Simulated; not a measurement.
# Al18MoOs: random occupations of a lattice

The task, for Al18MoOs: place the elements on a lattice in several ways and compare the relaxed cells.

All numbers below are computed with an electronic-structure code (DFT PBE, scalar-relativistic, plane waves, PAW).

### Step 1. The structure to begin with

The cell holds 20 atoms (Al18MoOs): a = 7.538 Å, b = 7.538 Å, c = 7.538 Å, α = 106.60°, β = 106.60°, γ = 115.38°.

The sites of an ideal fcc lattice, at a guessed lattice constant, take 18 Al, 1 Mo, 1 Os (sublattices apart by semicolons), with a shake of 0.02 Å. Warren-Cowley parameters of the first shell (negative: unlike neighbours preferred): Al-Mo -0.02, Al-Os -0.02, Mo-Os -0.67. In a cell this small the draw can fall short of the order aimed at.

Structure file:

```
CELL_PARAMETERS angstrom
-6.04405 4.02937 2.01468
6.04405 4.02937 -2.01468
-2.01468 -4.02937 -6.04405
ATOMIC_POSITIONS crystal
Al 0.10301 0.70205 0.80095
Al 0.55078 0.84914 0.89641
Al 0.15511 0.05561 0.70804
Al 0.19768 0.40266 0.59907
Al 0.25219 0.75273 0.50048
Al 0.60124 0.19920 0.79724
Al 0.65126 0.54961 0.69740
Al 0.70605 0.90637 0.60272
Al 0.30303 0.10028 0.40725
Al 0.35264 0.44994 0.29868
Al 0.39390 0.79524 0.19519
Al 0.75056 0.25094 0.49984
Al 0.80017 0.59990 0.40017
Al 0.84534 0.94766 0.29884
Al 0.44729 0.14720 0.09665
Al 0.49988 0.49710 0.99853
Al 0.90613 0.30394 0.21048
Al 0.95335 0.64612 0.10386
Mo 0.99831 0.00237 0.00288
Os 0.04418 0.34787 0.89767
```

### Step 2. Relaxation without symmetry, coarse mesh

Cell and atoms move without symmetry, on a coarse mesh with loose thresholds.

input.yaml

```yaml
crystal:
  lattice:
    - [-6.0440508, 4.0293672, 2.0146836]
    - [6.0440508, 4.0293672, -2.0146836]
    - [-2.0146836, -4.0293672, -6.0440508]
  atoms:
    - { symbol: Al, position: [0.1030082722, 0.7020485568, 0.8009536565] }
    - { symbol: Al, position: [0.5507753251, 0.849135305, 0.8964081624] }
    - { symbol: Al, position: [0.1551149604, 0.0556073376, 0.7080390661] }
    - { symbol: Al, position: [0.1976812191, 0.4026644522, 0.599073412] }
    - { symbol: Al, position: [0.2521865525, 0.7527272963, 0.5004841003] }
    - { symbol: Al, position: [0.6012392403, 0.199197231, 0.7972410917] }
    - { symbol: Al, position: [0.6512561592, 0.5496129885, 0.6973954368] }
    - { symbol: Al, position: [0.7060538429, 0.9063738153, 0.6027164826] }
    - { symbol: Al, position: [0.30303307, 0.1002757695, 0.4072518805] }
    - { symbol: Al, position: [0.3526373576, 0.4499367313, 0.2986816543] }
    - { symbol: Al, position: [0.3938957142, 0.7952404795, 0.1951893227] }
    - { symbol: Al, position: [0.7505629038, 0.2509359, 0.4998369228] }
    - { symbol: Al, position: [0.8001677412, 0.5998981618, 0.4001668589] }
    - { symbol: Al, position: [0.8453357484, 0.9476632705, 0.2988429613] }
    - { symbol: Al, position: [0.4472949783, 0.1472011392, 0.0966499758] }
    - { symbol: Al, position: [0.4998807572, 0.4971012027, 0.9985256951] }
    - { symbol: Al, position: [0.9061332776, 0.303935866, 0.2104845738] }
    - { symbol: Al, position: [0.9533518044, 0.6461208511, 0.1038618636] }
    - { symbol: Mo, position: [0.9983096002, 0.0023734165, 0.0028820343] }
    - { symbol: Os, position: [0.0441828749, 0.3478667768, 0.8976749465] }
  symmetry: { detect: false }
basis:
  ecutwfc: 420
kpoints:
  mp_grid: { grid: [2, 2, 2], shift: [0.5, 0.5, 0.5] }
hamiltonian:
  xc: pbe
scf:
  occupations: { method: gaussian, width: 0.1 }
  lower_state_search: "off"
output:
  forces: true
  stress: true
  eigenvalues: true
relax:
  adjacent_minimum: "off"
  f_tol: 0.04
  max_steps: 50
  cell: { stress_tol: 0.3 }
```

Started as:

```console
> dft run input.yaml --threads 4 --pin off --max-ram 9216MiB --backend cpu --events-out ev --progress --plain --runs-dir out
```

Output (excerpt; [...] marks lines left out):

```text
Warning: RAYON_NUM_THREADS=4 ignored (pool sized by the plan → 4); use --threads N
[...]
Pseudopotentials: kind: paw
Pseudopotential: Al, paw, valence charge 3, recommended cutoff 420 eV (normal), Al.paw
Pseudopotential: Mo, paw, valence charge 14, recommended cutoff 420 eV (normal), Mo.paw
Pseudopotential: Os, paw, valence charge 16, recommended cutoff 420 eV (normal), Os.paw
Functional definition: PBE
[...]
Crystal: 20 atoms, lattice volume = 327.100 Å³
Basis set: ecut = 420 eV, 6433 PW (Γ), exchange–correlation on 108×108×108 points (8 copies of the dense FFT grid, shifted against one another)
Bands: 62, of which v1, the nominal top of the filled ones, is band 42 counted from 1 (41 counted from 0)
[...]
relax step   1: F+E_penalty+E_count = -26017.50175702 eV  Δ(F+E_penalty+E_count) = +0.000e0 eV  max|allowed force component| = 7.561e-1 eV/Å  Δτ_max = 0.0000 Å  P = -3.886 GPa  Ω = 327.100 Å³  (7 SCF iters, dr2 threshold 1.00e-7 eV, accepted)
[...]
relax step   4: F+E_penalty+E_count = -26018.36614505 eV  Δ(F+E_penalty+E_count) = -1.888e-2 eV  max|allowed force component| = 3.977e-2 eV/Å  Δτ_max = 0.0164 Å  P = -0.133 GPa  Ω = 317.187 Å³  energy of the carried Pulay correction = +4.423e-3 eV  (6 SCF iters, dr2 threshold 2.00e-6 eV, accepted)
[...]
relax step   5: F+E_penalty+E_count = -26018.34529150 eV  Δ(F+E_penalty+E_count) = +2.085e-2 eV  max|allowed force component| = 1.355e-1 eV/Å  Δτ_max = 0.0590 Å  P = +0.277 GPa  Ω = 316.654 Å³  energy of the carried Pulay correction = +4.665e-3 eV  (6 SCF iters, dr2 threshold 2.31e-7 eV, [...]
[...]
```

### Step 3. More of the same log: elements placed on the fcc lattice with unlike neighbours

Output, continued:

```text
Basis set: ecut = 420 eV, 6209 PW (Γ), exchange–correlation on 108×108×108 points (8 copies of the dense FFT grid, shifted against one another)
iter 1 solved again at ethr=1.18e-5 eV; its pass at ethr=3.10e-3 eV (dr2=9.94e-3 eV) is discarded
SCF iter   1: F=—  HF=-26018.370919 eV  |F-HF|=—  |Δ(HF+E_count)|=         —  Δρ=1.35e-3  dr2=1.02e-2  ethr=1.18e-5  ⟨swp⟩=2.5  Hψ=1149  notcnv=0
preconditioner: auto → Kerker (q_TF=auto, 2.187 Å⁻¹)  [metal: Δε(μ)=0.025 eV  Ē_g=6.513 eV  σ=0.100 eV  W_gap=0.14  n_scr=54 (ndim 8)  ℏωp=17.2 eV  f_vac=0.000  D(μ)=6.21/eV (n_scr^D=42)]
SCF iter   2: F=—  HF=-26018.369566 eV  |F-HF|=—  |Δ(HF+E_count)|=   1.35e-3  Δρ=8.27e-4  dr2=3.81e-3  ethr=1.18e-5  ⟨swp⟩=1.0  Hψ=248  notcnv=0
SCF iter   3: F=—  HF=-26018.368786 eV  |F-HF|=—  |Δ(HF+E_count)|=   7.80e-4  Δρ=6.70e-5  dr2=1.40e-5  ethr=4.53e-6  ⟨swp⟩=2.8  Hψ=376  notcnv=0
SCF iter   4: F=—  HF=-26018.368783 eV  |F-HF|=—  |Δ(HF+E_count)|=   2.99e-6  Δρ=1.19e-5  dr2=4.33e-7  ethr=1.66e-8  ⟨swp⟩=2.8  Hψ=417  notcnv=0
SCF iter   5: F=—  HF=-26018.368727 eV  |F-HF|=—  |Δ(HF+E_count)|=   5.59e-5  Δρ=2.69e-6  dr2=2.17e-8  ethr=5.16e-10  ⟨swp⟩=2.2  Hψ=416  notcnv=0
SCF iter   6: F=-26018.368727 eV  HF=-26018.368727 eV  |F-HF|=2.84e-10  |Δ(HF+E_count)|=   4.32e-9  Δρ=4.45e-7  dr2=6.57e-10  ethr=8.57e-12  ⟨swp⟩=8.0  Hψ=912  notcnv=0
SCF 6 converged in 6 iterations: F = -26018.368727 eV  dr2 = 6.57e-10
relax step   6: F+E_penalty+E_count = -26018.36872711 eV  Δ(F+E_penalty+E_count) = -2.582e-3 eV  max|allowed force component| = 1.238e-2 eV/Å  Δτ_max = 0.0126 Å  P = +0.070 GPa  Ω = 316.805 Å³  energy of the carried Pulay correction = +4.596e-3 eV  (6 SCF iters, accepted)
Basis set: ecut = 420 eV, 6209 PW (Γ), exchange–correlation on 100×108×100 points (8 copies of the dense FFT grid, shifted against one another)
Initial wavefunctions: pseudopotential atomic-orbital guess (no wavefunctions were taken with the density)
iter 1 solved again at ethr=8.01e-7 eV; its pass at ethr=3.10e-3 eV (dr2=6.73e-4 eV) is discarded
SCF iter   1: F=—  HF=-26018.366062 eV  |F-HF|=—  |Δ(HF+E_count)|=         —  Δρ=5.78e-5  dr2=9.29e-7  ethr=8.01e-7  ⟨swp⟩=3.0  Hψ=1721  notcnv=0
eigensolver tolerance schedule: the retry pair's looser diagonalisation over-reported the residual by 723.25 of it (diagonalisation noise at 0.23 of the residual, at the tolerance the schedule requests for it); recorded, not acted on — ethr = c·dr2/N_el stays at c = 1.0e-1
preconditioner: auto → Kerker (q_TF=auto, 2.187 Å⁻¹)  [metal: Δε(μ)=0.025 eV  Ē_g=6.513 eV  σ=0.100 eV  W_gap=0.14  n_scr=54 (ndim 8)  ℏωp=17.2 eV  f_vac=0.000  D(μ)=6.23/eV (n_scr^D=42)]
SCF iter   2: F=—  HF=-26018.366013 eV  |F-HF|=—  |Δ(HF+E_count)|=   4.94e-5  Δρ=2.97e-5  dr2=2.31e-7  ethr=1.11e-9  ⟨swp⟩=2.0  Hψ=416  notcnv=0
iter 3 did not close the SCF: its close was put off for the readings that it lacked (scf_convergence_deferred on its scf_iter line)
SCF iter   3: F=-26018.366015 eV  HF=-26018.366015 eV  |F-HF|=2.23e-9  |Δ(HF+E_count)|=   2.89e-6  Δρ=1.59e-6  dr2=3.97e-9  ethr=2.75e-10  ⟨swp⟩=2.0  Hψ=417  notcnv=0
iter 4 did not close the SCF: its close was put off for the readings that it lacked (scf_convergence_deferred on its scf_iter line)
SCF iter   4: F=-26018.366015 eV  HF=-26018.366015 eV  |F-HF|=4.00e-11  |Δ(HF+E_count)|=   4.25e-9  Δρ=3.04e-7  dr2=1.85e-10  ethr=4.72e-12  ⟨swp⟩=2.5  Hψ=411  notcnv=0
iter 5 did not close the SCF: its close was put off for the readings that it lacked (scf_convergence_deferred on its scf_iter line)
SCF iter   5: F=-26018.366015 eV  HF=-26018.366015 eV  |F-HF|=7.28e-12  |Δ(HF+E_count)|=  8.00e-11  Δρ=7.92e-8  dr2=2.25e-11  ethr=1.00e-12  ⟨swp⟩=1.0  Hψ=248  notcnv=0
SCF iter   6: F=-26018.366015 eV  HF=-26018.366015 eV  |F-HF|=3.64e-12  |Δ(HF+E_count)|=    0.00e0  Δρ=1.22e-8  dr2=6.62e-13  ethr=1.00e-12  ⟨swp⟩=3.2  Hψ=607  notcnv=0
SCF 7 converged in 6 iterations: F = -26018.366015 eV  dr2 = 6.62e-13
relax step   7: F+E_penalty+E_count = -26018.36601541 eV  Δ(F+E_penalty+E_count) = +2.712e-3 eV  max|allowed force component| = 1.246e-2 eV/Å  Δτ_max = 0.0000 Å  P = +0.049 GPa  Ω = 316.805 Å³  stress off target by 1.36e-1 GPa  SCF on the basis re-selected at this cell (its energy is not comparable with the rows above)  (6 SCF iters)
basis re-selected at this cell: Δ(F+E_penalty+E_count) = +2.712e-3 eV, ΔP = -0.020 GPa vs the last step (what re-selecting the basis moved, of the pressure what is left beyond the Pulay correction that the steps carried, after the strain that the cell walked since its last selection, with what the two solves' SCF thresholds leave and, on support functions, any second-order correction that the steps lacked; it is no measure of the basis error at this ecutwfc). The dense FFT grid was sized anew with the basis: this SCF ran on 50×54×50 points, the steps before it on 54×54×54, so part of this shift can come from that change (see relax.cell in the input reference). This SCF's stress stands 1.36e-1 GPa from its target on what of the cell is left free (relax.cell.stress_tol is 3.00e-1 GPa) and its largest allowed force component is 1.25e-2 eV/Å (relax.f_tol is 4.00e-2 eV/Å): within both
SCF converged after 6 iterations
Free energy (F): -26018.366015 eV
Harris-Foulkes:  -26018.366015 eV  (|F-HF|=3.64e-12)
Internal energy: -26018.334887 eV  (E = F + TS)
E sigma→0 (E₀):  -26018.350451 eV
Entropy (-TS):   -0.031129 eV (-1.556 meV/atom)
Fermi energy:    9.352249 eV
--- Per-component energies (eV) ---
  E_band       = -250.627520
  E_kinetic    = 1423.348596
  E_local      = -4224.045159  (includes V_loc(G=0)·N_el)
  E_nonlocal   = 327.472325
  E_hartree    = 1841.645034
  E_xc         = -1169.456895
  E_vxc        = -1039.607670  (∫ρ·V_xc dr)
  E_paw        = -20626.884131  (= ΣΔE_a)
  E_vpaw       = -421.085642  (= ΣTr[D̂ρ^β])
  E_aug_tail   = -0.000067  (compensation charges beyond the density's cutoff)
  E_ewald      = -3590.414589
  E_smearing   = -0.031129  (= −TS)
  E_closure    = -0.000000  (closes the sum)
  Σ components = -26018.366015   (vs F -26018.366015, Δ=0.00e0)
--- Forces (eV/Å), atoms counted from 1 ---
  atom   1  Al    -0.00013366     0.00617545     0.00349228
  atom   2  Al     0.00234037    -0.00350112    -0.00277427
  atom   3  Al    -0.00352736     0.00166644     0.00505200
  atom   4  Al     0.00488473     0.00567183     0.00490251
  atom   5  Al     0.00061634     0.00251999     0.00484886
  atom   6  Al     0.01245506    -0.00391875     0.00485831
  atom   7  Al    -0.00375985    -0.00607814    -0.00251544
  atom   8  Al     0.00367496     0.00579540    -0.00118506
  atom   9  Al    -0.00909420    -0.00139312    -0.00356136
  atom  10  Al    -0.00822066    -0.00008695    -0.00283271
  atom  11  Al    -0.00167064     0.00763584    -0.00295150
  atom  12  Al     0.00761448     0.00259109     0.00253777
  atom  13  Al    -0.00228218    -0.00347958     0.00009919
  atom  14  Al    -0.00167140    -0.00799266    -0.00194844
  atom  15  Al    -0.00187363    -0.00227493    -0.00499854
  atom  16  Al    -0.00088789     0.00403251     0.00584552
  atom  17  Al    -0.00339245    -0.00230355    -0.00982977
  atom  18  Al     0.00311355    -0.00718803    -0.00594582
  atom  19  Mo     0.00972462    -0.00612667    -0.00475305
  atom  20  Os    -0.00790988     0.00825505     0.01165960
  max |Σ_I F_I| component: 3.38e-7 eV/Å
--- Stress (GPa, compression-positive) ---
       -0.035503       0.010249      -0.017564
        0.010249       0.058777      -0.025943
       -0.017564      -0.025943       0.124646
  P = ⅓ Tr σ = 0.0493 GPa (0.493 kbar)
--- Band table (eV) ---
  k-point 0: bands = ["-76.1711", "-50.9386", "-35.6881", "-35.6314", "-35.5681", "-25.1185", "-25.0813", "-25.0261", "-0.1355", "-0.1135", "-0.0136", "0.2950", "3.2287", "3.3406", "3.3789", "3.4361", "3.6184", "3.7363", "3.7985", "3.8987", "4.1588", "4.1855", "4.4637", "4.8892", "6.0699", "6.1622", "6.3073", "6.6171", "6.7838", "7.0293", "7.0818", "7.4003", "7.5663", "7.6897", "7.8066", "8.0538", "8.2061", "8.5283", "8.6864", "8.9101", "9.0833", "9.3362", "9.6147", "9.9287", "10.3738", "10.6045", "11.0771", "11.1874", "11.3338", "11.6212", "11.7387", "11.8429", "12.0320", "12.4801", "12.6572", "12.7606", "12.8222", "13.1291", "13.3361", "13.4098", "13.6364", "14.2835"]
  k-point 1: bands = ["-76.1711", "-50.9386", "-35.6881", "-35.6314", "-35.5681", "-25.1185", "-25.0813", "-25.0261", "-0.9673", "0.7966", "0.8693", "0.9173", "1.1690", "2.5788", "2.7040", "2.7976", "2.9998", "3.4511", "4.6320", "4.8420", "4.9754", "5.1150", "5.4049", "5.7221", "6.1163", "6.2436", "6.3464", "6.4635", "6.5351", "6.7629", "7.2259", "7.3110", "7.5020", "7.6440", "7.7205", "7.9187", "8.0729", "8.2360", "8.4896", "8.6505", "8.9612", "9.0958", "9.3612", "9.6744", "10.2091", "10.3517", "10.8029", "11.0761", "11.4179", "11.5601", "11.7986", "11.8255", "12.0689", "12.3636", "12.5827", "12.9304", "13.2454", "13.4894", "13.6587", "13.6943", "13.8303", "13.8839"]
  k-point 2: bands = ["-76.1711", "-50.9386", "-35.6881", "-35.6314", "-35.5681", "-25.1185", "-25.0813", "-25.0261", "-1.0403", "0.7659", "0.8251", "1.1471", "1.3160", "2.6131", "2.8515", "2.8664", "3.0632", "3.2432", "4.2279", "4.4382", "4.6390", "4.8551", "5.6114", "5.7921", "6.0212", "6.1512", "6.2652", "6.4003", "6.6863", "6.9930", "7.1557", "7.2493", "7.5930", "7.8485", "8.1147", "8.2266", "8.2970", "8.4429", "8.6926", "8.7670", "8.9980", "9.1930", "9.7540", "9.9892", "10.0848", "10.5400", "10.7669", "11.1628", "11.2581", "11.4576", "11.5049", "11.6235", "12.0607", "12.2795", "12.5908", "12.7623", "12.8802", "12.9576", "13.1550", "13.3925", "13.4082", "13.7995"]
  k-point 3: bands = ["-76.1711", "-50.9386", "-35.6881", "-35.6314", "-35.5681", "-25.1185", "-25.0813", "-25.0261", "-1.0497", "0.7760", "0.8346", "1.1359", "1.3556", "2.5742", "2.8502", "2.9587", "3.0809", "3.1869", "4.2198", "4.3186", "4.4798", "4.9588", "5.5555", "5.8313", "5.9228", "6.1373", "6.2995", "6.6557", "6.7520", "7.0287", "7.1051", "7.2533", "7.6360", "7.7800", "7.9859", "8.1907", "8.3519", "8.5813", "8.7331", "8.8125", "9.0142", "9.2164", "9.7085", "10.0086", "10.2636", "10.5498", "10.7579", "10.9926", "11.0975", "11.3645", "11.5019", "11.7335", "12.1925", "12.3567", "12.4415", "12.5202", "12.7776", "12.9732", "13.0449", "13.2605", "13.4469", "13.6670"]
--- Relaxed structure (6 steps of the walk, 5 accepted, 1 SCFs on fresh bases) ---
  F+E_penalty+E_count = -26018.36601541 eV   max|allowed force component| = 1.246e-2 eV/Å   (the final SCF, on the basis selected at the relaxed cell)
  cell:  # Å, volume = 316.8049 Å³
    - [-5.914530313937558, 4.018238939239113, 1.9861825907101456]
    - [5.976779042599654, 4.142969908196745, -2.0488983426391183]
    - [-1.9544692808712183, -4.049129791936725, -5.845643595411313]
  atoms:
    - { symbol: Al, position: [0.09105563943719339, 0.6967005304372134, 0.801273039403796] }
    - { symbol: Al, position: [0.5598277576930253, 0.8565557428628503, 0.9067982739224772] }
    - { symbol: Al, position: [0.1369957657127456, 0.06011702787974493, 0.7063199124778641] }
    - { symbol: Al, position: [0.19659748137005176, 0.40974266505378854, 0.6090509261779137] }
    - { symbol: Al, position: [0.26104157854395016, 0.7640274181323502, 0.5170379652402509] }
    - { symbol: Al, position: [0.6057277742004533, 0.21825854230602593, 0.8078225667021117] }
    - { symbol: Al, position: [0.6406734660969059, 0.557704575437768, 0.6940735613131913] }
    - { symbol: Al, position: [0.7108920784220579, 0.9237479604341763, 0.621563203737543] }
    - { symbol: Al, position: [0.2989457056898388, 0.0968735304022667, 0.4005301936053217] }
    - { symbol: Al, position: [0.34025088389603575, 0.4277143937747109, 0.2812718465554803] }
    - { symbol: Al, position: [0.4079492281886869, 0.7917631497284413, 0.20408183582322545] }
    - { symbol: Al, position: [0.7540576500851333, 0.25349616834397287, 0.5037135179105448] }
    - { symbol: Al, position: [0.7927974520719068, 0.5861223693827643, 0.38538497204777655] }
    - { symbol: Al, position: [0.8527391038239903, 0.9404447945960407, 0.2928508358520347] }
    - { symbol: Al, position: [0.4472701172448017, 0.13212020139584255, 0.09333158189723137] }
    - { symbol: Al, position: [0.4892853738643973, 0.4948411431216952, 0.9938171003880334] }
    - { symbol: Al, position: [0.9110931022781494, 0.2897002718378005, 0.1916693913568638] }
    - { symbol: Al, position: [0.9614707243770916, 0.6506579317179956, 0.09918684763778156] }
    - { symbol: Mo, position: [1.0005722165684519, -0.01500733257469769, -0.002613517850040603] }
    - { symbol: Os, position: [0.05285829993513416, 0.3703354633292496, 0.9051960438005987] }
```

Wall time 13 s (4 threads of Intel Xeon 6975P-C (Granite Rapids), shared host); peak memory 0.79 GiB.

Step by step:

```tsv
step	energy from step 1 (eV/cell)	largest force component (eV/Å)	pressure (GPa)	volume (Å³)
1	0.0000	0.7561	-3.89	327.10
2	-0.5707	0.9474	4.29	306.35
3	-0.8455	0.1061	-0.79	318.88
4	-0.8644	0.0398	-0.13	317.19
5x	-0.8435	0.1355	0.28	316.65
6	-0.8670	0.0124	0.07	316.80
7	-0.8643	0.0125	0.05	316.80
```

Step 1 is the start. Step 7 repeats the geometry before on a plane-wave basis chosen anew for that cell, so the energy can jump there without any move; the table keeps such jumps. 1 step was tried and not accepted (marked x).

| input's cell | before | after | change |
| --- | --- | --- | --- |
| a (Å) | 7.538 | 7.421 | -1.6 % |
| b (Å) | 7.538 | 7.555 | +0.2 % |
| c (Å) | 7.538 | 7.375 | -2.2 % |
| α (°) | 106.60 | 107.20 | +0.60° |
| β (°) | 106.60 | 107.35 | +0.75° |
| γ (°) | 115.38 | 113.96 | -1.41° |
| volume (Å³/atom) | 16.36 | 15.84 | -3.1 % |

Largest move: Al17, 0.17 Å, apart from the change of the cell.

(Part 1 of 4 ends here.)
